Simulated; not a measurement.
**CaLa: further runs on a relaxed guess**

This session takes a relaxed cell of CaLa and sets out to compute bands, density of states and charges, tighten the relaxation, test it by its phonons and see how the gap depends on the functional.

Computed with an electronic-structure code (DFT PBE, scalar-relativistic, plane waves, PAW, unless a step names another level, unless a step's input says otherwise).

1 further run of the same task is left out (it didn't finish).

## (1) The starting structure

It takes space group Pm-3m (No. 221, cubic). The conventional cell has a = 4.295 Å, b = 4.295 Å, c = 4.295 Å, α = 90.00°, β = 90.00°, γ = 90.00°. Around Ca (site symmetry m-3m) lie 8 La at 3.72 Å. La (site symmetry m-3m) has 8 Ca at 3.72 Å as nearest neighbours.

As a file:

```
CELL_PARAMETERS angstrom
4.29472 0.00000 0.00000
0.00000 4.29472 0.00000
0.00000 0.00000 4.29472
ATOMIC_POSITIONS crystal
Ca 0.00000 0.00000 0.00000
La 0.50000 0.50000 0.50000
```

The cell was relaxed beforehand at this level, from a generated guess; it is a trial structure. At a tolerance of 0.05 Å it has space group Pm-3m (No. 221); it has 39.61 Å³/atom, an uncorrected energy of +0.10 eV/atom over the elements.

## (2) Static run: bands, density of states and charges

input.yaml

```yaml
crystal:
  lattice:
    - [4.2947222321, 0.0, 0.0]
    - [0.0, 4.2947222321, 0.0]
    - [0.0, 0.0, 4.2947222321]
  atoms:
    - { symbol: Ca, position: [0.0, 0.0, 0.0] }
    - { symbol: La, position: [0.5, 0.5, 0.5] }
basis:
  ecutwfc: 420
kpoints:
  mp_grid: { grid: [14, 14, 14] }
  band_path:
    path:
      - [[0.0, 0.0, 0.0], [0.0, 0.5, 0.0], [0.5, 0.5, 0.0], [0.0, 0.0, 0.0], [0.5, 0.5, 0.5], [0.0, 0.5, 0.0]]
      - [[0.5, 0.5, 0.5], [0.5, 0.5, 0.0]]
    npoints: 14
hamiltonian:
  xc: pbe
scf:
  occupations: { method: gaussian, width: 0.1 }
  n_extra_bands: 6
output:
  forces: true
  stress: true
  eigenvalues: true
  populations: true
  dos: { projected: true, de: 0.02, nscf_kmesh: { grid: [17, 17, 17] } }
  bader: true
  write_density: true
  write_potential: true
  elf: true
  volumetric_format: npy
```

On the command line:

```console
dft run input.yaml --threads 1 --pin off --max-ram 2048MiB --backend cpu --events-out ev --progress --plain --runs-dir out
```

Log, cut to the lines that bear on the results:

```text
Warning: RAYON_NUM_THREADS=1 ignored (pool sized by the plan → 1); use --threads N
La: projections on atomic orbitals take those of the free atom [Kr 4d10] 4f0 5s2 5p6 5d1 6s2, of charge +0.00 (hamiltonian.pseudopotentials.projection_atoms); the dataset's partial waves leave at most 1.9e-5 of an orbital's norm unspanned inside its sphere
scf.n_extra_bands = 6 over 11 filled bands (N_el = 21.0): the run solves 17 bands
[...]
Pseudopotentials: kind: paw
Pseudopotential: Ca, paw, valence charge 10, recommended cutoff 420 eV (normal), Ca.paw
Pseudopotential: La, paw, valence charge 11, recommended cutoff 420 eV (normal), La.paw
Functional definition: PBE
[...]
Crystal: 2 atoms, lattice volume = 79.215 Å³
[...]
  atom   2  La     0.00000000     0.00000000     0.00000000
[...]
--- Stress (GPa, compression-positive) ---
        0.000454      -0.000000       0.000000
       -0.000000       0.000454       0.000000
        0.000000       0.000000       0.000454
  P = ⅓ Tr σ = 0.0005 GPa (0.005 kbar)
--- Band table (eV; the first three rows and the last of 120) ---
  k-point 0: bands = ["-33.5924", "-25.4690", "-14.5991", "-14.5991", "-14.5991", "-9.0150", "-9.0150", "-9.0150", "4.0838", "6.8413", "6.8413", "9.0405", "9.0405", "9.0405", "9.0704", "9.0704", "9.0704"]
[...]
--- Löwdin populations: 2 sites ---
  site symbol       q [e]
     0     Ca      8.8503
     1     La     11.7724
  spilling = 0.017963 (of n_electrons = 21.000000)
--- Bader charges: 2 sites ---
  site symbol  charge [e]  shift [e]
     0     Ca      0.4004     0.0000
     1     La     -0.4004     0.0000
  estimated error of the sums over rays = 4.8e-4 e
```

Run time: 29 s. Hardware: 1 thread of Arm Neoverse V1, shared host; peak memory 0.43 GiB.

Site by site:

```csv
atom,Löwdin electrons,Bader charge (e),Bader volume (Å³)
Ca1,8.85,+0.40,28.6
La2,11.77,-0.40,50.6
```

The Löwdin counts miss 0.38 of the 21 electrons, which the atomic orbitals do not span, so they are no charges.

bands.tsv at the labelled points (eV, zero at the Fermi level; the bands nearest the Fermi level):

```
point  band 9  band 10  band 11  band 12  band 13  band 14  band 15
    Γ   -3.64    -0.88    -0.88     1.32     1.32     1.32     1.35
    X   -1.67    -1.03     0.20     0.69     1.21     1.21     1.23
    M   -1.66    -0.87     0.74     0.74     0.89     0.89     1.29
    Γ   -3.64    -0.88    -0.88     1.32     1.32     1.32     1.35
    R   -0.58    -0.58    -0.58     1.09     1.22     1.22     1.22
    X   -1.67    -1.03     0.20     0.69     1.21     1.21     1.23
    R   -0.58    -0.58    -0.58     1.09     1.22     1.22     1.22
    M   -1.66    -0.87     0.74     0.74     0.89     0.89     1.29
```

Counts of states by energy window (eV from the Fermi level), total and by projection:

```
from  to  total  Ca 4s  La 6s  La 5d  La 4f
  -3  -2   0.47   0.17   0.24   0.03   0.00
  -2  -1   1.42   0.42   0.31   0.61   0.00
  -1   0   2.99   0.18   0.35   2.01   0.08
```

The solved bands begin to run out at 1.3 eV, so nothing above is shown.

A further 16 or so states lie below the table's range.

Density in a lattice plane of the grid's cell (edges 4.29 and 4.29 Å, at 0.000 of the third edge), which holds Ca.

Values in e/Å³, 12 rows by 12 columns:
```
5.29 3.69 1.15 0.21 0.08 0.07 0.07 0.07 0.08 0.21 1.15 3.69
1.78 1.15 0.37 0.11 0.07 0.07 0.07 0.07 0.07 0.11 0.37 1.15
0.29 0.21 0.11 0.07 0.07 0.07 0.07 0.07 0.07 0.07 0.11 0.21
0.09 0.08 0.07 0.07 0.07 0.07 0.07 0.07 0.07 0.07 0.07 0.08
0.07 0.07 0.07 0.07 0.07 0.07 0.07 0.07 0.07 0.07 0.07 0.07
0.07 0.07 0.07 0.07 0.07 0.07 0.07 0.07 0.07 0.07 0.07 0.07
0.07 0.07 0.07 0.07 0.07 0.07 0.07 0.07 0.07 0.07 0.07 0.07
0.09 0.08 0.07 0.07 0.07 0.07 0.07 0.07 0.07 0.07 0.07 0.08
0.29 0.21 0.11 0.07 0.07 0.07 0.07 0.07 0.07 0.07 0.11 0.21
1.78 1.15 0.37 0.11 0.07 0.07 0.07 0.07 0.07 0.11 0.37 1.15
5.29 3.69 1.15 0.21 0.08 0.07 0.07 0.07 0.08 0.21 1.15 3.69
6.95 5.29 1.78 0.29 0.09 0.07 0.07 0.07 0.09 0.29 1.78 5.29
```
Columns run along the first of these edges and rows up along the second, over one cell in 12 and 12 even steps from the bottom left corner. Atoms in the plane (fractional): Ca at (0.00, 0.00).

ELF in the same plane.

Values, 12 rows by 12 columns:
```
0.84 0.86 0.73 0.19 0.16 0.59 0.75 0.59 0.16 0.19 0.73 0.86
0.82 0.73 0.34 0.08 0.23 0.58 0.68 0.58 0.23 0.08 0.34 0.73
0.29 0.19 0.08 0.13 0.35 0.52 0.56 0.52 0.35 0.13 0.08 0.19
0.15 0.16 0.23 0.35 0.43 0.43 0.43 0.43 0.43 0.35 0.23 0.16
0.58 0.59 0.58 0.52 0.43 0.37 0.34 0.37 0.43 0.52 0.58 0.59
0.77 0.75 0.68 0.56 0.43 0.34 0.31 0.34 0.43 0.56 0.68 0.75
0.58 0.59 0.58 0.52 0.43 0.37 0.34 0.37 0.43 0.52 0.58 0.59
0.15 0.16 0.23 0.35 0.43 0.43 0.43 0.43 0.43 0.35 0.23 0.16
0.29 0.19 0.08 0.13 0.35 0.52 0.56 0.52 0.35 0.13 0.08 0.19
0.82 0.73 0.34 0.08 0.23 0.58 0.68 0.58 0.23 0.08 0.34 0.73
0.84 0.86 0.73 0.19 0.16 0.59 0.75 0.59 0.16 0.19 0.73 0.86
0.75 0.84 0.82 0.29 0.15 0.58 0.77 0.58 0.15 0.29 0.82 0.84
```
Columns run along the first of these edges and rows up along the second, over one cell in 12 and 12 even steps from the bottom left corner. Atoms in the plane (fractional): Ca at (0.00, 0.00).

Both are smooth fields of the valence electrons: close to the nuclei they are not physical.

Outside the cores ELF peaks at 0.77 between the atoms, 2.1 Å from Ca.

## (3) A stricter relaxation, on the response runs' mesh and smearing

input.yaml

```yaml
crystal:
  lattice:
    - [4.2947222321, 0.0, 0.0]
    - [0.0, 4.2947222321, 0.0]
    - [0.0, 0.0, 4.2947222321]
  atoms:
    - { symbol: Ca, position: [0.0, 0.0, 0.0] }
    - { symbol: La, position: [0.5, 0.5, 0.5] }
basis:
  ecutwfc: 420
kpoints:
  mp_grid: { grid: [14, 14, 14] }
hamiltonian:
  xc: pbe
scf:
  occupations: { method: fermi_dirac, width: 0.15 }
output:
  forces: true
  stress: true
  eigenvalues: true
relax:
  adjacent_minimum: "off"
  f_tol: 0.001
  max_steps: 60
  cell: { stress_tol: 0.01 }
```

On the command line:

```console
dft run input.yaml --threads 1 --pin off --max-ram 2048MiB --backend cpu --events-out ev --progress --plain --runs-dir out
```

Log:

```text
Warning: RAYON_NUM_THREADS=1 ignored (pool sized by the plan → 1); use --threads N
band count auto-derived: 16 (N_el = 21.0; filled up to band 11; 15 by the electrons, moments and atoms)
Engine: dft, aarch64-unknown-linux-gnu
[... 4 set-up lines as earlier in the session ...]
  parameter kappa = 0.804
  parameter beta = 0.06672455060314922
  exchange = pbe_x(kappa = kappa, mu = beta*pi^2/3)
  correlation = pbe_c(beta = beta)
Crystal: 2 atoms, lattice volume = 79.215 Å³
Basis set: ecut = 420 eV, 1551 PW (Γ), exchange–correlation on 60×60×60 points (8 copies of the dense FFT grid, shifted against one another)
Bands: 16, of which v1, the nominal top of the filled ones, is band 11 counted from 1 (10 counted from 0)
Symmetry: 48 space group operations
Space group: Pm-3m (ITA 221), of the structure as read, at distance tolerance 4.3e-5 Å
k-points: 120 of 2744
Non-local potential: Ca, projectors of the file, l = 0: 3, l = 1: 2, l = 2: 2
Non-local potential: La, projectors of the file, l = 0: 3, l = 1: 2, l = 2: 2, l = 3: 3
PAW form: soft (Blöchl's): semilocal exchange-correlation on the pseudo side does not see the compensation charge
PAW one-centre angular grid: Ca, 110 points (default); XC on 64 Gauss nodes
PAW one-centre angular grid: La, 590 points (default); XC on 64 Gauss nodes
Initial density: superposition of atomic densities (neutral atoms: chi_scale 0, normalization atom), corrected by the library's trained network
Initial wavefunctions: pseudopotential atomic-orbital guess
Functional: x = pbe(κ = 0.804, μ = 0.2195149727645171), c = pbe(β = 0.06672455060314922)
SCF iter   1: F=—  HF=-8066.863946 eV  |F-HF|=—  |Δ(HF+E_count)|=         —  Δρ=1.53e-3  dr2=1.10e-3  ethr=1.77e-3  ⟨swp⟩=5.1  Hψ=9431  notcnv=0
preconditioner: auto → Kerker (q_TF=auto, 2.187 Å⁻¹)  [metal: Δε(μ)=0.016 eV  Ē_g=2.032 eV  σ=0.150 eV  W_gap=0.03  n_scr=18 (ndim 8)  ℏωp=9.3 eV  f_vac=0.000  D(μ)=2.98/eV (n_scr^D=26)]
SCF iter   2: F=—  HF=-8066.866147 eV  |F-HF|=—  |Δ(HF+E_count)|=   2.20e-3  Δρ=9.49e-4  dr2=5.06e-4  ethr=5.25e-6  ⟨swp⟩=2.5  Hψ=4366  notcnv=0
SCF iter   3: F=—  HF=-8066.866969 eV  |F-HF|=—  |Δ(HF+E_count)|=   8.22e-4  Δρ=1.76e-4  dr2=2.64e-5  ethr=2.41e-6  ⟨swp⟩=2.0  Hψ=3096  notcnv=0
SCF iter   4: F=—  HF=-8066.866992 eV  |F-HF|=—  |Δ(HF+E_count)|=   2.29e-5  Δρ=6.88e-5  dr2=2.76e-6  ethr=1.26e-7  ⟨swp⟩=2.2  Hψ=3353  notcnv=0
SCF iter   5: F=—  HF=-8066.866994 eV  |F-HF|=—  |Δ(HF+E_count)|=   1.83e-6  Δρ=1.67e-5  dr2=1.75e-7  ethr=1.31e-8  ⟨swp⟩=2.2  Hψ=3362  notcnv=0
SCF iter   6: F=-8066.866994 eV  HF=-8066.866994 eV  |F-HF|=8.84e-10  |Δ(HF+E_count)|=   1.90e-7  Δρ=2.80e-6  dr2=8.49e-9  ethr=4.76e-10  ⟨swp⟩=6.1  Hψ=9791  notcnv=0
SCF 1 converged in 6 iterations: F = -8066.866994 eV  dr2 = 8.49e-9
relax step   1: F+E_penalty+E_count = -8066.86699432 eV  Δ(F+E_penalty+E_count) = +0.000e0 eV  max|allowed force component| = 6.656e-30 eV/Å  Δτ_max = 0.0000 Å  P = +0.176 GPa  Ω = 79.215 Å³  (6 SCF iters, dr2 threshold 1.00e-7 eV, accepted)
Crystal: 2 atoms, lattice volume = 79.586 Å³
Initial density: handed on by an earlier stage of this run
Initial wavefunctions: those handed on with the density
iter 1 solved again at ethr=6.29e-8 eV; its pass at ethr=3.10e-3 eV (dr2=1.32e-5 eV) is discarded
SCF iter   1: F=—  HF=-8066.867257 eV  |F-HF|=—  |Δ(HF+E_count)|=         —  Δρ=1.42e-4  dr2=2.18e-5  ethr=6.29e-8  ⟨swp⟩=3.1  Hψ=15443  notcnv=0
preconditioner: auto → Kerker (q_TF=auto, 2.185 Å⁻¹)  [metal: Δε(μ)=0.015 eV  Ē_g=2.013 eV  σ=0.150 eV  W_gap=0.03  n_scr=18 (ndim 8)  ℏωp=9.3 eV  f_vac=0.000  D(μ)=3.00/eV (n_scr^D=26)]
SCF iter   2: F=—  HF=-8066.867269 eV  |F-HF|=—  |Δ(HF+E_count)|=   1.21e-5  Δρ=5.74e-5  dr2=3.14e-6  ethr=6.29e-8  ⟨swp⟩=3.0  Hψ=3933  notcnv=0
SCF iter   3: F=—  HF=-8066.867268 eV  |F-HF|=—  |Δ(HF+E_count)|=   6.19e-7  Δρ=1.33e-5  dr2=9.27e-8  ethr=1.49e-8  ⟨swp⟩=3.1  Hψ=4221  notcnv=0
SCF iter   4: F=-8066.867268 eV  HF=-8066.867268 eV  |F-HF|=1.88e-9  |Δ(HF+E_count)|=   7.35e-8  Δρ=2.39e-6  dr2=5.55e-9  ethr=3.70e-10  ⟨swp⟩=5.4  Hψ=8924  notcnv=0
SCF 2 converged in 4 iterations: F = -8066.867268 eV  dr2 = 5.55e-9
relax step   2: F+E_penalty+E_count = -8066.86726822 eV  Δ(F+E_penalty+E_count) = -2.739e-4 eV  max|allowed force component| = 7.560e-31 eV/Å  Δτ_max = 0.0000 Å  P = +0.069 GPa  Ω = 79.586 Å³  energy of the carried Pulay correction = -1.023e-5 eV  (4 SCF iters, dr2 threshold 7.78e-8 eV, accepted)
Crystal: 2 atoms, lattice volume = 79.826 Å³
iter 1 solved again at ethr=2.62e-8 eV; its pass at ethr=3.10e-3 eV (dr2=5.49e-6 eV) is discarded
SCF iter   1: F=—  HF=-8066.867300 eV  |F-HF|=—  |Δ(HF+E_count)|=         —  Δρ=9.12e-5  dr2=8.94e-6  ethr=2.62e-8  ⟨swp⟩=3.1  Hψ=15552  notcnv=0
preconditioner: auto → Kerker (q_TF=auto, 2.184 Å⁻¹)  [metal: Δε(μ)=0.015 eV  Ē_g=2.010 eV  σ=0.150 eV  W_gap=0.03  n_scr=18 (ndim 8)  ℏωp=9.3 eV  f_vac=0.000  D(μ)=3.01/eV (n_scr^D=26)]
SCF iter   2: F=—  HF=-8066.867314 eV  |F-HF|=—  |Δ(HF+E_count)|=   1.42e-5  Δρ=3.73e-5  dr2=1.30e-6  ethr=2.62e-8  ⟨swp⟩=2.8  Hψ=3735  notcnv=0
SCF iter   3: F=—  HF=-8066.867313 eV  |F-HF|=—  |Δ(HF+E_count)|=   2.10e-7  Δρ=9.04e-6  dr2=4.38e-8  ethr=6.18e-9  ⟨swp⟩=3.0  Hψ=4072  notcnv=0
SCF iter   4: F=-8066.867314 eV  HF=-8066.867314 eV  |F-HF|=1.03e-9  |Δ(HF+E_count)|=   3.73e-8  Δρ=1.63e-6  dr2=2.55e-9  ethr=5.63e-11  ⟨swp⟩=5.6  Hψ=8930  notcnv=0
SCF 3 converged in 4 iterations: F = -8066.867314 eV  dr2 = 2.55e-9
relax step   3: F+E_penalty+E_count = -8066.86731353 eV  Δ(F+E_penalty+E_count) = -4.531e-5 eV  max|allowed force component| = 1.479e-30 eV/Å  Δτ_max = 0.0000 Å  P = +0.001 GPa  Ω = 79.826 Å³  energy of the carried Pulay correction = -1.679e-5 eV  (4 SCF iters, dr2 threshold 1.18e-8 eV, accepted)
Initial wavefunctions: pseudopotential atomic-orbital guess (no wavefunctions were taken with the density)
iter 1 solved again at ethr=2.78e-7 eV; its pass at ethr=3.10e-3 eV (dr2=5.84e-5 eV) is discarded
SCF iter   1: F=—  HF=-8066.867314 eV  |F-HF|=—  |Δ(HF+E_count)|=         —  Δρ=6.09e-6  dr2=5.69e-9  ethr=2.78e-7  ⟨swp⟩=3.2  Hψ=15731  notcnv=0
eigensolver tolerance schedule: the retry pair's looser diagonalisation over-reported the residual by 10273.88 of it (diagonalisation noise at 11.83 of the residual, at the tolerance the schedule requests for it); recorded, not acted on — ethr = c·dr2/N_el stays at c = 1.0e-1
preconditioner: auto → Kerker (q_TF=auto, 2.184 Å⁻¹)  [metal: Δε(μ)=0.015 eV  Ē_g=2.013 eV  σ=0.150 eV  W_gap=0.03  n_scr=18 (ndim 8)  ℏωp=9.3 eV  f_vac=0.000  D(μ)=3.01/eV (n_scr^D=26)]
SCF iter   2: F=—  HF=-8066.867330 eV  |F-HF|=—  |Δ(HF+E_count)|=   1.60e-5  Δρ=2.89e-6  dr2=2.08e-9  ethr=2.71e-11  ⟨swp⟩=3.6  Hψ=5458  notcnv=0
SCF iter   3: F=—  HF=-8066.867330 eV  |F-HF|=—  |Δ(HF+E_count)|=  9.38e-10  Δρ=5.80e-7  dr2=1.65e-10  ethr=9.90e-12  ⟨swp⟩=2.2  Hψ=3169  notcnv=0
SCF iter   4: F=—  HF=-8066.867330 eV  |F-HF|=—  |Δ(HF+E_count)|=  7.28e-11  Δρ=1.78e-7  dr2=1.38e-11  ethr=7.84e-13 (applied; sched 1.00e-12)  ⟨swp⟩=2.3  Hψ=2732  notcnv=0
SCF iter   5: F=—  HF=-8066.867330 eV  |F-HF|=—  |Δ(HF+E_count)|=  9.09e-12  Δρ=2.14e-8  dr2=8.45e-13  ethr=6.56e-14 (applied; sched 1.00e-12)  ⟨swp⟩=3.0  Hψ=3366  notcnv=0
SCF iter   6: F=-8066.867330 eV  HF=-8066.867330 eV  |F-HF|=1.82e-12  |Δ(HF+E_count)|=  2.73e-12  Δρ=1.28e-8  dr2=7.73e-14  ethr=1.00e-12  ⟨swp⟩=4.8  Hψ=6625  notcnv=0
SCF 4 converged in 6 iterations: F = -8066.867330 eV  dr2 = 7.73e-14
relax step   4: F+E_penalty+E_count = -8066.86733012 eV  Δ(F+E_penalty+E_count) = -1.659e-5 eV  max|allowed force component| = 7.560e-31 eV/Å  Δτ_max = 0.0000 Å  P = +0.001 GPa  Ω = 79.826 Å³  stress off target by 6.80e-4 GPa  SCF on the basis re-selected at this cell (its energy is not comparable with the rows above)  (6 SCF iters)
basis re-selected at this cell: Δ(F+E_penalty+E_count) = -1.659e-5 eV, ΔP = +0.000 GPa vs the last step (what re-selecting the basis moved, of the pressure what is left beyond the Pulay correction that the steps carried, after the strain that the cell walked since its last selection, with what the two solves' SCF thresholds leave and, on support functions, any second-order correction that the steps lacked; it is no measure of the basis error at this ecutwfc). This SCF's stress stands 6.80e-4 GPa from its target on what of the cell is left free (relax.cell.stress_tol is 1.00e-2 GPa) and its largest allowed force component is 7.56e-31 eV/Å (relax.f_tol is 1.00e-3 eV/Å): within both
SCF converged after 6 iterations
Free energy (F): -8066.867330 eV
Harris-Foulkes:  -8066.867330 eV  (|F-HF|=1.82e-12)
Internal energy: -8066.639288 eV  (E = F + TS)
E sigma→0 (E₀):  -8066.753309 eV
Entropy (-TS):   -0.228042 eV (-114.021 meV/atom)
Fermi energy:    7.661152 eV
--- Per-component energies (eV) ---
  E_band       = -228.072696
  E_kinetic    = 467.442973
  E_local      = -1190.235642  (includes V_loc(G=0)·N_el)
  E_nonlocal   = 158.455720
  E_hartree    = 389.822618
  E_xc         = -274.496947
  E_vxc        = -315.935610  (∫ρ·V_xc dr)
  E_paw        = -6274.112700  (= ΣΔE_a)
  E_vpaw       = -127.445361  (= ΣTr[D̂ρ^β])
  E_aug_tail   = -0.000006  (compensation charges beyond the density's cutoff)
  E_ewald      = -1343.515302
  E_smearing   = -0.228042  (= −TS)
  E_closure    = 0.000000  (closes the sum)
  Σ components = -8066.867330   (vs F -8066.867330, Δ=0.00e0)
--- Forces (eV/Å), atoms counted from 1 ---
  atom   1  Ca     0.00000000    -0.00000000     0.00000000
  atom   2  La    -0.00000000    -0.00000000     0.00000000
  max |Σ_I F_I| component: 1.64e-30 eV/Å
--- Stress (GPa, compression-positive) ---
        0.000680       0.000000       0.000000
        0.000000       0.000680       0.000000
        0.000000       0.000000       0.000680
  P = ⅓ Tr σ = 0.0007 GPa (0.007 kbar)
--- Band table (eV; the first three rows and the last of 120) ---
  k-point 0: bands = ["-33.6719", "-25.5190", "-14.6786", "-14.6786", "-14.6786", "-9.0735", "-9.0735", "-9.0735", "4.0178", "6.7872", "6.7872", "9.0120", "9.0120", "9.0120", "9.0399", "9.0399"]
  k-point 1: bands = ["-33.6718", "-25.5184", "-14.6798", "-14.6783", "-14.6783", "-9.0851", "-9.0729", "-9.0729", "4.0779", "6.8173", "6.8260", "9.0035", "9.0049", "9.0049", "9.0282", "9.0392"]
  k-point 2: bands = ["-33.6716", "-25.5169", "-14.6833", "-14.6777", "-14.6777", "-9.1174", "-9.0713", "-9.0713", "4.2537", "6.9066", "6.9291", "8.9757", "8.9840", "8.9840", "8.9949", "9.0392"]
  k-point 119: bands = ["-33.6680", "-25.4849", "-14.7003", "-14.7003", "-14.7003", "-9.2484", "-9.2484", "-9.2484", "7.0825", "7.0825", "7.0825", "8.7799", "8.8913", "8.8913", "8.8913", "9.1517"]
--- Relaxed structure (3 steps of the walk, 3 accepted, 1 SCFs on fresh bases) ---
  F+E_penalty+E_count = -8066.86733012 eV   max|allowed force component| = 7.560e-31 eV/Å   (the final SCF, on the basis selected at the relaxed cell)
  cell:  # Å, volume = 79.8260 Å³
    - [4.305743219075544, -1.5246945393065614e-34, 4.81482486096809e-35]
    - [-1.5246945393065614e-34, 4.305743219075544, 0.0]
    - [1.1234591342258874e-34, 0.0, 4.305743219075544]
  atoms:
    - { symbol: Ca, position: [-5.605513698834044e-36, 5.839076768797425e-38, 1.1678153538274602e-37] }
    - { symbol: La, position: [0.5, 0.5, 0.5] }
```

Run time: 38 s. Hardware: 1 thread of Arm Neoverse V1, shared host; peak memory 0.44 GiB.

Step by step:

```csv
step,E - E(step 1) (eV/cell),largest force component (eV/Å),pressure (GPa),volume (Å³)
1,0.0000,0.0000,0.18,79.21
2,-0.0003,0.0000,0.07,79.59
3,-0.0003,0.0000,0.00,79.83
4,-0.0003,0.0000,0.00,79.83
```

Step 1 is the start. Step 4 repeats the geometry before it on a plane-wave basis chosen anew for that cell, so its energy need not be comparable with the rows above.

|  | before | after | change |
| --- | --- | --- | --- |
| a (Å) | 4.295 | 4.306 | +0.3 % |
| b (Å) | 4.295 | 4.306 | +0.3 % |
| c (Å) | 4.295 | 4.306 | +0.3 % |
| volume (Å³/atom) | 39.61 | 39.91 | +0.8 % |
| shortest distance (Å) | 3.719 | 3.729 | +0.3 % |
| space group (0.01 Å) | Pm-3m | Pm-3m | same |

Forces and stress were held to the start's 48 operations: a distortion of lower symmetry was not tested.

[end of part 1 of 3]
